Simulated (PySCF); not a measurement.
# C8H12O2: excited states

Aim: compute the excited states of C8H12O2 (`CCOc1ccoc1CC`).

Computed with PySCF 2.14.0 and routines of our own; the level stands in each step. Atoms count from 0.

## 1. The system as given

22 atoms, charge 0, multiplicity 1; geometry from: GFN2-xTB.

## 2. Excited states: TDA CAM-B3LYP/def2-SVP

The job: settings as JSON, then the geometry in Å.

```
{"job": {"kind": "states", "xc": "CAM-B3LYP", "basis": "def2-SVP", "tda": true, "soc": true, "nstates": 8, "ntriplets": 4, "nquad": 4}, "charge": 0, "multiplicity": 1}
C     -3.008922    -0.452736    -0.451027
C     -2.007070    -0.963782     0.580702
O     -0.667040    -0.874392     0.141796
C     -0.093946     0.361835     0.142905
C     -0.585132     1.606800     0.623056
C      0.412689     2.504861     0.398759
O      1.469469     1.915144    -0.175955
C      1.167563     0.604862    -0.340578
C      2.179609    -0.314647    -0.933446
C      2.783876    -1.241939     0.122913
H     -2.882489    -0.989452    -1.387893
H     -2.860884     0.607633    -0.640184
H     -4.020812    -0.609024    -0.086963
H     -2.165040    -2.031744     0.756587
H     -2.132871    -0.431552     1.532459
H     -1.535013     1.814030     1.071330
H      0.480922     3.555677     0.597849
H      2.962825     0.289652    -1.393577
H      1.700532    -0.919805    -1.706180
H      3.273405    -0.663754     0.902966
H      3.516900    -1.903598    -0.331706
H      2.001018    -1.844685     0.575337
```

With the program's defaults for keys left out, this is: TDA CAM-B3LYP/def2-SVP excited states, vertical, gas phase, spin-orbit mean-field couplings.

The run is started by

```console
$ OMP_NUM_THREADS=1 python excited_run.py task.json out
```

This one command runs all jobs of the session in turn.

Output:

```text
coarse grid: 18304 points
cycle   1  E = -461.7261850439  dE =  1.904e+00  |g| = 6.515e-01  |ddm| = 5.082e+00
cycle   2  E = -461.7172810832  dE =  8.904e-03  |g| = 7.378e-01  |ddm| = 1.251e+00
cycle   3  E = -461.8132408977  dE = -9.596e-02  |g| = 9.078e-02  |ddm| = 6.470e-01
cycle   4  E = -461.8146004791  dE = -1.360e-03  |g| = 3.896e-02  |ddm| = 9.993e-02
cycle   5  E = -461.8149393528  dE = -3.389e-04  |g| = 1.124e-02  |ddm| = 4.598e-02
cycle   6  E = -461.8149638817  dE = -2.453e-05  |g| = 4.521e-03  |ddm| = 1.530e-02
cycle   7  E = -461.8149682121  dE = -4.330e-06  |g| = 5.935e-04  |ddm| = 4.673e-03
final grid: 176544 points
cycle   8  E = -461.9174003611  dE = -5.612e-05  |g| = 4.365e-03  |ddm| = 3.455e-02
cycle   9  E = -461.9174010345  dE = -6.734e-07  |g| = 4.323e-03  |ddm| = 8.131e-03
cycle  10  E = -461.9174050217  dE = -3.987e-06  |g| = 6.832e-04  |ddm| = 3.827e-03
cycle  11  E = -461.9174051031  dE = -8.147e-08  |g| = 2.036e-04  |ddm| = 7.658e-04
cycle  12  E = -461.9174051120  dE = -8.842e-09  |g| = 4.996e-05  |ddm| = 2.372e-04
cycle  13  E = -461.9174051125  dE = -5.301e-10  |g| = 1.568e-05  |ddm| = 6.636e-05
converged SCF energy = -461.9174051125

Singlet excitations
state   eV       nm        f     d(h-e)  d(exc)  Lambda  PR(NTO)  |dmu|/D   mu/D   main configurations
  1   6.1154   202.7   0.25514   1.062   2.845   0.730   1.098    2.398    2.904   H->L 0.91
  2   6.9704   177.9   0.07277   0.400   3.258   0.500   1.506    1.480    2.525   H->L+2 0.57, H-1->L 0.19, H->L+1 0.11
  3   7.2231   171.6   0.00750   2.041   4.076   0.295   1.030    7.438    5.970   H->L+1 0.76, H->L+2 0.15
  4   7.3297   169.2   0.03835   0.351   3.048   0.521   1.633    1.182    0.753   H->L+3 0.39, H-1->L 0.24, H->L+4 0.10
  5   7.8304   158.3   0.11164   0.287   3.623   0.488   1.602                     H->L+3 0.30, H-1->L 0.16, H->L+4 0.15
  6   8.0984   153.1   0.00456   0.774   3.354   0.415   1.199                     H->L+6 0.45, H->L+10 0.19, H->L+8 0.17
  7   8.2975   149.4   0.15929   0.509   3.478   0.541   1.888                     H->L+4 0.50, H-1->L 0.13, H-1->L+1 0.08
  8   8.4283   147.1   0.01725   2.004   4.023   0.375   1.360                     H->L+5 0.45, H->L+6 0.24, H-1->L+1 0.12

Triplet excitations (Tamm-Dancoff)
state   eV     d(h-e)  d(exc)  Lambda  PR(NTO)   main configurations
  1   3.7830   0.351   2.385   0.726   1.067   H->L 0.87
  2   5.3091   0.278   2.307   0.637   1.774   H-1->L 0.61, H->L+4 0.11, H->L+2 0.08
  3   6.0348   0.784   2.645   0.549   1.405   H->L+2 0.25, H-1->L 0.22, H->L+4 0.20
  4   6.9689   0.504   3.305   0.451   1.049   H->L+2 0.42, H->L+3 0.25
S1 - T1 = 2.3324 eV

Spin-orbit couplings |<S|Hso|T>| (cm-1)
             T1       T2       T3       T4
S0        0.167    0.399    0.298    6.612
S1        0.120    0.124    0.822    5.241
S2        3.437    0.610    1.277    1.289
S3        1.539    0.650    1.178    1.012
S4        4.353    1.205    2.385    0.945
S5        1.502    1.400    2.133    0.222
S6        1.931    2.717    1.673    0.884
S7        2.043    2.036    0.628    1.559
S8        3.090    1.826    2.594    1.072
T1 sublevels (cm-1): 0.000 0.000 0.000   radiative rates (1/s): 0.0494 0.118 0.000253
```

Wall time 1.7 min (1 thread of Arm Neoverse N1, shared host); peak memory 0.97 GiB.

In short:

| quantity | value |
| --- | --- |
| S1 less T1 | 2.33 eV |

## 3. Excited states: TDA HF/def2-SVP

Settings changed since step 2:

```diff
@@ -1,2 +1,2 @@
-{"job": {"kind": "states", "xc": "CAM-B3LYP", "basis": "def2-SVP", "tda": true, "soc": true, "nstates": 8, "ntriplets": 4, "nquad": 4}, "charge": 0, "multiplicity": 1}
+{"job": {"kind": "states", "xc": "HF", "basis": "def2-SVP", "tda": true, "soc": true, "nstates": 8, "ntriplets": 4, "nquad": 4}, "charge": 0, "multiplicity": 1}
 C     -3.008922    -0.452736    -0.451027
```

Level: TDA HF/def2-SVP excited states, vertical, gas phase, spin-orbit mean-field couplings.

Output:

```text
final grid: 176544 points
cycle   1  E = -459.1240177954  dE =  2.761e+00  |g| = 7.095e-01  |ddm| = 4.770e+00
cycle   2  E = -459.2479452467  dE = -1.239e-01  |g| = 3.097e-01  |ddm| = 9.813e-01
cycle   3  E = -459.2672869506  dE = -1.934e-02  |g| = 1.048e-01  |ddm| = 3.717e-01
cycle   4  E = -459.2698926219  dE = -2.606e-03  |g| = 2.039e-02  |ddm| = 1.442e-01
cycle   5  E = -459.2700110062  dE = -1.184e-04  |g| = 5.478e-03  |ddm| = 3.172e-02
cycle   6  E = -459.2700216500  dE = -1.064e-05  |g| = 2.079e-03  |ddm| = 1.021e-02
cycle   7  E = -459.2700236666  dE = -2.017e-06  |g| = 7.575e-04  |ddm| = 4.067e-03
cycle   8  E = -459.2700240607  dE = -3.940e-07  |g| = 2.459e-04  |ddm| = 1.934e-03
cycle   9  E = -459.2700241215  dE = -6.085e-08  |g| = 9.141e-05  |ddm| = 7.931e-04
cycle  10  E = -459.2700241274  dE = -5.859e-09  |g| = 3.161e-05  |ddm| = 2.269e-04
cycle  11  E = -459.2700241281  dE = -7.301e-10  |g| = 1.044e-05  |ddm| = 8.017e-05
converged SCF energy = -459.2700241281

Singlet excitations
state   eV       nm        f     d(h-e)  d(exc)  Lambda  PR(NTO)  |dmu|/D   mu/D   main configurations
  1   6.4770   191.4   0.32294   0.421   2.495   0.704   1.141    1.226    2.058   H->L 0.88
  2   8.0948   153.2   0.01359   0.338   2.920   0.478   1.773    0.928    1.245   H->L+2 0.34, H-1->L 0.26
  3   8.2919   149.5   0.01089   0.901   3.046   0.408   1.552    3.623    2.638   H->L+3 0.34, H-1->L 0.16
  4   8.6340   143.6   0.03527   0.680   3.569   0.356   1.343    2.441    3.267   H->L+1 0.32, H->L+2 0.28, H->L+3 0.10
  5   9.0206   137.4   0.12559   1.194   3.541   0.317   1.326                     H->L+5 0.29, H->L+1 0.25, H->L+3 0.12
  6   9.0720   136.7   0.47419   0.216   2.866   0.465   1.866                     H-1->L 0.23, H->L+6 0.13, H->L+11 0.11
  7   9.4613   131.0   0.27544   0.207   3.190   0.424   1.430                     H->L+4 0.23, H->L+11 0.15, H-1->L 0.10
  8   9.8289   126.1   0.01008   1.684   3.392   0.290   1.765                     H-1->L+1 0.39, H->L+5 0.14, H-1->L+3 0.12

Triplet excitations (Tamm-Dancoff)
state   eV     d(h-e)  d(exc)  Lambda  PR(NTO)   main configurations
  1   3.2776   0.175   2.209   0.663   1.215   H->L 0.73
  2   5.1081   0.088   2.164   0.536   2.022   H-1->L 0.42, H->L+9 0.10, H->L+6 0.08
  3   6.9844   0.915   2.548   0.530   1.398   H-1->L 0.30, H->L+2 0.12, H->L 0.08
  4   7.9267   0.512   3.045   0.389   1.176   H->L+2 0.26, H->L+3 0.26, H->L+11 0.09
S1 - T1 = 3.1994 eV

Spin-orbit couplings |<S|Hso|T>| (cm-1)
             T1       T2       T3       T4
S0        0.107    0.334    0.262    5.454
S1        0.105    0.114    0.489    5.054
S2        2.357    0.498    1.177    1.407
S3        3.823    1.380    2.482    0.486
S4        0.184    1.814    0.334    0.508
S5        1.977    1.312    0.650    0.714
S6        0.956    1.438    2.011    1.008
S7        1.415    1.651    2.053    1.304
S8        2.010    4.084    4.468    0.955
T1 sublevels (cm-1): 0.000 0.000 0.000   radiative rates (1/s): 0.0144 0.000479 0.0167
```

Wall time 37 s (1 thread of Arm Neoverse N1, shared host); peak memory 0.87 GiB.

Key values:

| quantity | value |
| --- | --- |
| S1 less T1 | 3.20 eV |

## 4. Excited states: TDA mPW1PW91/6-31G*

Settings changed since step 3:

```diff
@@ -1,2 +1,2 @@
-{"job": {"kind": "states", "xc": "HF", "basis": "def2-SVP", "tda": true, "soc": true, "nstates": 8, "ntriplets": 4, "nquad": 4}, "charge": 0, "multiplicity": 1}
+{"job": {"kind": "states", "xc": "mPW1PW91", "basis": "6-31G*", "tda": true, "soc": true, "nstates": 8, "ntriplets": 4, "nquad": 4}, "charge": 0, "multiplicity": 1}
 C     -3.008922    -0.452736    -0.451027
```

Level: TDA mPW1PW91/6-31G* excited states, vertical, gas phase, spin-orbit mean-field couplings.

Output:

```text
coarse grid: 18304 points
cycle   1  E = -462.3649078633  dE =  1.661e+00  |g| = 6.624e-01  |ddm| = 4.443e+00
cycle   2  E = -462.3225548011  dE =  4.235e-02  |g| = 8.332e-01  |ddm| = 1.308e+00
cycle   3  E = -462.4569462442  dE = -1.344e-01  |g| = 1.288e-01  |ddm| = 7.816e-01
cycle   4  E = -462.4600843691  dE = -3.138e-03  |g| = 4.012e-02  |ddm| = 1.314e-01
cycle   5  E = -462.4604076542  dE = -3.233e-04  |g| = 1.614e-02  |ddm| = 4.694e-02
cycle   6  E = -462.4604649208  dE = -5.727e-05  |g| = 5.323e-03  |ddm| = 2.030e-02
cycle   7  E = -462.4604711022  dE = -6.181e-06  |g| = 1.194e-03  |ddm| = 5.780e-03
final grid: 176544 points
cycle   8  E = -462.3718797617  dE = -5.078e-05  |g| = 1.003e-02  |ddm| = 4.164e-02
cycle   9  E = -462.3718634083  dE =  1.635e-05  |g| = 1.376e-02  |ddm| = 1.873e-02
cycle  10  E = -462.3719024967  dE = -3.909e-05  |g| = 1.740e-03  |ddm| = 1.120e-02
cycle  11  E = -462.3719031361  dE = -6.394e-07  |g| = 2.867e-04  |ddm| = 1.709e-03
cycle  12  E = -462.3719031477  dE = -1.161e-08  |g| = 1.837e-04  |ddm| = 4.013e-04
cycle  13  E = -462.3719031553  dE = -7.574e-09  |g| = 3.893e-05  |ddm| = 2.170e-04
cycle  14  E = -462.3719031556  dE = -3.295e-10  |g| = 1.295e-05  |ddm| = 5.031e-05
converged SCF energy = -462.3719031556

Singlet excitations
state   eV       nm        f     d(h-e)  d(exc)  Lambda  PR(NTO)  |dmu|/D   mu/D   main configurations
  1   6.0076   206.4   0.20523   1.285   2.911   0.750   1.103    2.718    3.276   H->L 0.84
  2   6.9624   178.1   0.12073   0.539   3.013   0.688   1.555    1.552    2.377   H->L+1 0.55, H-1->L 0.25
  3   7.2021   172.2   0.04044   0.633   3.010   0.544   1.383    1.970    1.127   H->L+3 0.68, H-1->L 0.15, H->L+2 0.09
  4   7.4693   166.0   0.02398   2.543   4.035   0.384   1.087    9.085    7.549   H->L+2 0.83
  5   7.9824   155.3   0.23579   1.066   3.243   0.581   1.898                     H->L+4 0.31, H-1->L 0.26, H->L+1 0.19
  6   8.3623   148.3   0.00146   1.080   3.543   0.435   1.323                     H->L+5 0.54, H->L+6 0.16, H->L+4 0.14
  7   8.3914   147.8   0.10061   0.716   3.196   0.465   2.201                     H-2->L 0.29, H->L+5 0.20, H->L+4 0.20
  8   8.4447   146.8   0.07180   0.681   3.289   0.443   1.972                     H-2->L 0.48, H->L+4 0.26

Triplet excitations (Tamm-Dancoff)
state   eV     d(h-e)  d(exc)  Lambda  PR(NTO)   main configurations
  1   3.7281   0.391   2.417   0.756   1.050   H->L 0.91
  2   5.2888   0.343   2.326   0.712   1.702   H-1->L 0.66, H->L+1 0.22
  3   5.9188   0.740   2.650   0.688   1.412   H->L+1 0.60, H-1->L 0.22
  4   6.8252   0.713   3.018   0.496   1.020   H->L+3 0.74, H->L+2 0.13
S1 - T1 = 2.2796 eV

Spin-orbit couplings |<S|Hso|T>| (cm-1)
             T1       T2       T3       T4
S0        0.198    0.407    0.415    9.670
S1        0.185    0.142    0.814    6.300
S2        3.809    1.000    1.574    2.742
S3        5.291    2.172    3.190    1.476
S4        2.603    0.498    1.568    1.616
S5        1.342    1.311    1.744    1.675
S6        3.314    2.965    3.470    1.085
S7        5.996    5.624    4.750    2.607
S8        9.373    7.657    5.323    1.982
T1 sublevels (cm-1): 0.000 0.003 0.004   radiative rates (1/s): 0.212 0.0432 0.00159
```

Run time: 63 s. Hardware: 1 thread of Arm Neoverse N1, shared host; peak memory 0.87 GiB.

Key values:

| quantity | value |
| --- | --- |
| S1 less T1 | 2.28 eV |

(Part 1 of 2 ends here.)
